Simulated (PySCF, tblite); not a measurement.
# C5H9PS: deprotonation, part 4 of 4

tblite 0.8.0 and PySCF 2.14.0. Atoms count from 0.

## 31. Single point (C₅H₈PS−, C=CP(=C)([S-])C=C): B97-2/6-31G in benzonitrile

Geometry: GFN2-xTB.

Job settings and geometry (Å):

```
{"job": {"kind": "sp", "xc": "B97-2", "basis": "6-31G", "grid": 2, "solvent": "benzonitrile"}, "charge": -1, "multiplicity": 1}
C      2.648121    -0.318779     0.029445
C      1.418125    -0.388375     0.520169
P     -0.039313     0.387688    -0.311673
C     -0.640933     1.870070     0.336859
S      0.227951     0.359019    -2.247879
C     -1.288073    -0.835998     0.231052
C     -1.878504    -1.659711    -0.615042
H      2.802912    -0.002863    -0.990813
H      3.527077    -0.603397     0.593771
H      1.247599    -0.687573     1.553652
H     -0.008859     2.697518     0.004181
H     -0.699918     1.838946     1.429754
H     -1.565999    -0.805010     1.280218
H     -2.651289    -2.359919    -0.323214
H     -1.591930    -1.652576    -1.655884
```

Log:

```text
final grid: 122688 points
cycle   1  E = -934.7333727046  dE = -4.871e-03  |g| = 5.298e-02  |ddm| = 5.710e-01
cycle   2  E = -934.7328972305  dE =  4.755e-04  |g| = 6.779e-02  |ddm| = 1.964e-01
cycle   3  E = -934.7342761783  dE = -1.379e-03  |g| = 9.662e-03  |ddm| = 1.099e-01
cycle   4  E = -934.7343037411  dE = -2.756e-05  |g| = 2.347e-03  |ddm| = 1.976e-02
cycle   5  E = -934.7343052514  dE = -1.510e-06  |g| = 1.227e-03  |ddm| = 5.516e-03
cycle   6  E = -934.7343056798  dE = -4.284e-07  |g| = 3.342e-04  |ddm| = 2.501e-03
cycle   7  E = -934.7343057114  dE = -3.161e-08  |g| = 1.041e-04  |ddm| = 6.683e-04
cycle   8  E = -934.7343057147  dE = -3.294e-09  |g| = 1.716e-05  |ddm| = 1.768e-04
converged SCF energy = -934.7343057147
```

It took 10 s on 1 thread of Intel Xeon at 2.50GHz, shared host; peak memory 0.68 GiB.

## 32. Single point (C5H8PS−, C=C=[P@@](C)([S-])C=C): B97-2/6-31G

Geometry: GFN2-xTB.

Job settings and geometry (Å):

```
{"job": {"kind": "sp", "xc": "B97-2", "basis": "6-31G", "grid": 2}, "charge": -1, "multiplicity": 1}
C      2.616397    -0.375251     0.110098
C      1.440414    -0.055866     0.649557
P      0.080190     0.281652    -0.440712
C     -0.626988     1.818702     0.324339
S     -0.047592     0.490658    -2.416520
C     -1.162905    -0.912175     0.145552
C     -1.954736    -1.580346    -0.674544
H      2.860308    -0.469118    -0.951092
H      3.465344    -0.574517     0.764830
H     -1.608830     2.021105    -0.105502
H      0.039897     2.650956     0.097801
H     -0.697944     1.693600     1.403139
H     -1.152769    -1.084876     1.215823
H     -2.657684    -2.331810    -0.339483
H     -1.911163    -1.385995    -1.736123
```

Log:

```text
coarse grid: 13640 points
cycle   1  E = -934.6154443704  dE =  9.066e-01  |g| = 5.969e-01  |ddm| = 4.032e+00
cycle   2  E = -934.6027582717  dE =  1.269e-02  |g| = 6.421e-01  |ddm| = 3.086e+00
cycle   3  E = -934.7350359316  dE = -1.323e-01  |g| = 9.206e-02  |ddm| = 1.797e+00
cycle   4  E = -934.7373947444  dE = -2.359e-03  |g| = 2.879e-02  |ddm| = 2.164e-01
cycle   5  E = -934.7375711245  dE = -1.764e-04  |g| = 1.368e-02  |ddm| = 7.224e-02
cycle   6  E = -934.7376286855  dE = -5.756e-05  |g| = 3.101e-03  |ddm| = 3.066e-02
cycle   7  E = -934.7376312639  dE = -2.578e-06  |g| = 8.204e-04  |ddm| = 4.984e-03
final grid: 122688 points
cycle   8  E = -934.6567992176  dE = -1.882e-05  |g| = 3.607e-03  |ddm| = 2.661e-02
cycle   9  E = -934.6567926478  dE =  6.570e-06  |g| = 5.905e-03  |ddm| = 1.572e-02
cycle  10  E = -934.6568029012  dE = -1.025e-05  |g| = 1.033e-03  |ddm| = 1.155e-02
cycle  11  E = -934.6568032138  dE = -3.125e-07  |g| = 1.070e-04  |ddm| = 1.726e-03
cycle  12  E = -934.6568032154  dE = -1.693e-09  |g| = 8.677e-05  |ddm| = 3.071e-04
converged SCF energy = -934.6568032154
```

Wall time 7.9 s (1 thread of Intel Xeon at 2.50GHz, shared host).

## 33. Single point (C5H8PS−, C=C=[P@@](C)([S-])C=C): B97-2/6-31G in benzonitrile

Geometry: GFN2-xTB.

The job, as its differences from that of step 32:

```diff
@@ -1,2 +1,2 @@
-{"job": {"kind": "sp", "xc": "B97-2", "basis": "6-31G", "grid": 2}, "charge": -1, "multiplicity": 1}
+{"job": {"kind": "sp", "xc": "B97-2", "basis": "6-31G", "grid": 2, "solvent": "benzonitrile"}, "charge": -1, "multiplicity": 1}
 C      2.616397    -0.375251     0.110098
```

Log:

```text
final grid: 122688 points
cycle   1  E = -934.7470436254  dE = -3.159e-03  |g| = 3.993e-02  |ddm| = 4.695e-01
cycle   2  E = -934.7467785672  dE =  2.651e-04  |g| = 5.198e-02  |ddm| = 1.786e-01
cycle   3  E = -934.7475664101  dE = -7.878e-04  |g| = 1.020e-02  |ddm| = 9.363e-02
cycle   4  E = -934.7475954349  dE = -2.902e-05  |g| = 2.185e-03  |ddm| = 1.768e-02
cycle   5  E = -934.7475968164  dE = -1.381e-06  |g| = 8.193e-04  |ddm| = 4.464e-03
cycle   6  E = -934.7475970271  dE = -2.107e-07  |g| = 1.213e-04  |ddm| = 1.963e-03
cycle   7  E = -934.7475970304  dE = -3.248e-09  |g| = 6.496e-05  |ddm| = 2.392e-04
converged SCF energy = -934.7475970304
```

It took 10 s on 1 thread of Intel Xeon at 2.50GHz, shared host; peak memory 0.68 GiB.

## 34. Single point (C5H8PS−, [CH-]=C[P@@](C)(=S)C=C): B97-2/6-31G

Geometry: GFN2-xTB.

Job settings and geometry (Å):

```
{"job": {"kind": "sp", "xc": "B97-2", "basis": "6-31G", "grid": 2}, "charge": -1, "multiplicity": 1}
C      2.618716    -0.289620    -0.037418
C      1.493579    -0.152268     0.658512
P      0.054017     0.228114    -0.347656
C     -0.577441     1.831492     0.370894
S      0.185157     0.383996    -2.281753
C     -1.304879    -0.865269     0.164756
C     -1.944608    -1.661530    -0.686594
H      3.524307    -0.446003     0.586829
H      1.249868    -0.214316     1.738816
H     -1.508539     2.113337    -0.120931
H      0.176434     2.596481     0.181053
H     -0.738270     1.742650     1.445800
H     -1.491788    -0.917334     1.234135
H     -2.689775    -2.380342    -0.376008
H     -1.723823    -1.600335    -1.740776
```

Log:

```text
coarse grid: 13640 points
cycle   1  E = -934.5398830980  dE =  9.894e-01  |g| = 6.644e-01  |ddm| = 3.984e+00
cycle   2  E = -933.1937038544  dE =  1.346e+00  |g| = 1.579e+00  |ddm| = 4.297e+00
cycle   3  E = -934.5799179221  dE = -1.386e+00  |g| = 5.740e-01  |ddm| = 3.843e+00
cycle   4  E = -934.6836001585  dE = -1.037e-01  |g| = 1.531e-01  |ddm| = 7.640e-01
cycle   5  E = -934.6927494705  dE = -9.149e-03  |g| = 7.357e-02  |ddm| = 4.471e-01
cycle   6  E = -934.6942988970  dE = -1.549e-03  |g| = 2.171e-02  |ddm| = 1.368e-01
cycle   7  E = -934.6944142987  dE = -1.154e-04  |g| = 7.939e-03  |ddm| = 3.124e-02
cycle   8  E = -934.6944316986  dE = -1.740e-05  |g| = 2.205e-03  |ddm| = 1.383e-02
cycle   9  E = -934.6944330274  dE = -1.329e-06  |g| = 7.523e-04  |ddm| = 3.905e-03
final grid: 122688 points
cycle  10  E = -934.6140216805  dE = -2.234e-05  |g| = 2.564e-03  |ddm| = 3.018e-02
cycle  11  E = -934.6140203171  dE =  1.363e-06  |g| = 3.444e-03  |ddm| = 9.132e-03
cycle  12  E = -934.6140236772  dE = -3.360e-06  |g| = 7.131e-04  |ddm| = 5.724e-03
cycle  13  E = -934.6140238278  dE = -1.506e-07  |g| = 1.310e-04  |ddm| = 1.299e-03
cycle  14  E = -934.6140238319  dE = -4.102e-09  |g| = 6.613e-05  |ddm| = 3.466e-04
converged SCF energy = -934.6140238319
```

It took 7.2 s on 1 thread of Intel Xeon at 2.50GHz, shared host.

## 35. Single point (C₅H₈PS−, [CH-]=C[P@@](C)(=S)C=C): B97-2/6-31G in benzonitrile

Geometry: GFN2-xTB.

The job, as its differences from that of step 34:

```diff
@@ -1,2 +1,2 @@
-{"job": {"kind": "sp", "xc": "B97-2", "basis": "6-31G", "grid": 2}, "charge": -1, "multiplicity": 1}
+{"job": {"kind": "sp", "xc": "B97-2", "basis": "6-31G", "grid": 2, "solvent": "benzonitrile"}, "charge": -1, "multiplicity": 1}
 C      2.618716    -0.289620    -0.037418
```

Log:

```text
final grid: 122688 points
cycle   1  E = -934.7143922117  dE = -6.398e-03  |g| = 7.843e-02  |ddm| = 7.208e-01
cycle   2  E = -934.7127336236  dE =  1.659e-03  |g| = 1.099e-01  |ddm| = 2.682e-01
cycle   3  E = -934.7162825781  dE = -3.549e-03  |g| = 1.347e-02  |ddm| = 1.543e-01
cycle   4  E = -934.7163341253  dE = -5.155e-05  |g| = 3.475e-03  |ddm| = 2.160e-02
cycle   5  E = -934.7163371810  dE = -3.056e-06  |g| = 1.475e-03  |ddm| = 5.951e-03
cycle   6  E = -934.7163377778  dE = -5.968e-07  |g| = 4.247e-04  |ddm| = 2.077e-03
cycle   7  E = -934.7163378242  dE = -4.640e-08  |g| = 1.059e-04  |ddm| = 6.372e-04
cycle   8  E = -934.7163378278  dE = -3.593e-09  |g| = 1.473e-05  |ddm| = 1.885e-04
converged SCF energy = -934.7163378278
```

Wall time 11 s (1 thread of Intel Xeon at 2.50GHz, shared host); peak memory 0.69 GiB.

## 36. Deprotonation: B97-2/6-31G

This step combines the energies above: geometries from GFN2-xTB, zero-point and thermal terms from GFN2-xTB.

Job settings and geometry (Å):

```
{"job": {"kind": "ac", "level": {"xc": "B97-2", "basis": "6-31G", "solvents": ["benzonitrile"]}}, "charge": 0, "multiplicity": 1}
C      2.576158    -0.384142     0.015762
C      1.426004    -0.115614     0.607669
P     -0.038280     0.318247    -0.386754
C     -0.609289     1.888876     0.388402
S      0.233349     0.394548    -2.301037
C     -1.268796    -0.893742     0.194775
C     -1.876732    -1.689909    -0.666487
H      2.653021    -0.335185    -1.061064
H      3.466743    -0.652176     0.561091
H      1.294037    -0.152853     1.681433
H     -1.530990     2.194830    -0.106001
H      0.152028     2.649656     0.218208
H     -0.782418     1.766382     1.455653
H     -1.452545    -0.928866     1.261021
H     -2.604037    -2.427951    -0.369262
H     -1.653450    -1.614212    -1.720990
```

Output (the driver's rows laid out field by field):

```text
deprotonation site by site, B97-2/6-31G // GFN2-xTB

row 1
  formula                 C5H8PS
  charge                  -1
  multiplicity            1
  smiles                  C=CP(=C)([S-])C=C
  kept                    yes
  pieces                  1
  point_group             C1
  atom                    3
  element                 C
  electronic              1683.79
  enthalpy                1652.77
  free_energy             1619.7
  solution                benzonitrile 1408.76
  share_gas               1.434e-08
  share_solution          benzonitrile 2.447e-06

row 2
  formula                 C5H8PS
  charge                  -1
  multiplicity            1
  smiles                  C=C=[P@@](C)([S-])C=C
  kept                    yes
  pieces                  1
  point_group             C1
  atom                    1
  element                 C
  electronic              1636.15
  enthalpy                1607.69
  free_energy             1574.93
  solution                benzonitrile 1376.73
  share_gas               1.0
  share_solution          benzonitrile 1.0

row 3
  formula                 C5H8PS
  charge                  -1
  multiplicity            1
  smiles                  [CH-]=C[P@@](C)(=S)C=C
  kept                    yes
  pieces                  1
  point_group             C1
  atom                    0
  element                 C
  electronic              1748.46
  enthalpy                1713.45
  free_energy             1680.73
  solution                benzonitrile 1452.29
  share_gas               2.915e-19
  share_solution          benzonitrile 5.787e-14
```

Run time: 78 s. Hardware: 1 thread of Intel Xeon at 2.50GHz, shared host; peak memory 0.69 GiB.

Energy needed to remove a proton (kJ/mol, gas phase, 298 K for the thermal columns):

| site | product | electronic | enthalpy | free energy |
| --- | --- | --- | --- | --- |
| C3 | C=CP(=C)([S-])C=C | 1683.8 | 1652.8 | 1619.7 |
| C1 | C=C=[P@@](C)([S-])C=C | 1636.2 | 1607.7 | 1574.9 |
| C0 | [CH-]=C[P@@](C)(=S)C=C | 1748.5 | 1713.5 | 1680.7 |

Free energies in a continuum (kJ/mol, same sign; the bare proton is left unsolvated, so these are no solution acidities or basicities): benzonitrile: C3 1408.8, C1 1376.7, C0 1452.3.

## 37. Summary of results

This closing draws on all 4 parts.

| quantity | value |
| --- | --- |
| strongest single infrared mode (GFN2-xTB) | 859 cm⁻¹, 140 km/mol |
| zero-point energy (GFN2-xTB) | 76.3 kcal/mol |
| ΔH of deprotonation, C3 (PBE0-D3(BJ)/ma-def2-SVP) | 1574.8 kJ/mol |
| ΔH of deprotonation, C1 (PBE0-D3(BJ)/ma-def2-SVP) | 1564.2 kJ/mol |
| ΔH of deprotonation, C0 (PBE0-D3(BJ)/ma-def2-SVP) | 1644.8 kJ/mol |
| ΔH of deprotonation, C3 (wB97X-D3(BJ)/ma-def2-SVP) | 1588.2 kJ/mol |
| ΔH of deprotonation, C1 (wB97X-D3(BJ)/ma-def2-SVP) | 1578.3 kJ/mol |
| ΔH of deprotonation, C3 (B97-2/6-31G) | 1652.8 kJ/mol |
| ΔH of deprotonation, C1 (B97-2/6-31G) | 1607.7 kJ/mol |

All 42 modes are real, so the xTB geometry is a minimum. The strongest single mode, at 859 cm⁻¹, is spread over many atoms; the largest shares are those of H12, P2. Unscaled tight-binding wavenumbers are off by several per cent, some by more. Its intensities can rank the bands wrongly. At PBE0-D3(BJ)/ma-def2-SVP the ΔH of deprotonation runs from 1564.2 kJ/mol (C1) to 1644.8 kJ/mol (C0). At wB97X-D3(BJ)/ma-def2-SVP the ΔH of deprotonation runs from 1578.3 kJ/mol (C1) to 1654.1 kJ/mol (C0). At B97-2/6-31G the ΔH of deprotonation runs from 1607.7 kJ/mol (C1) to 1713.5 kJ/mol (C0). 6-31G has no diffuse functions, so free anions lie too high and their energies here are off.
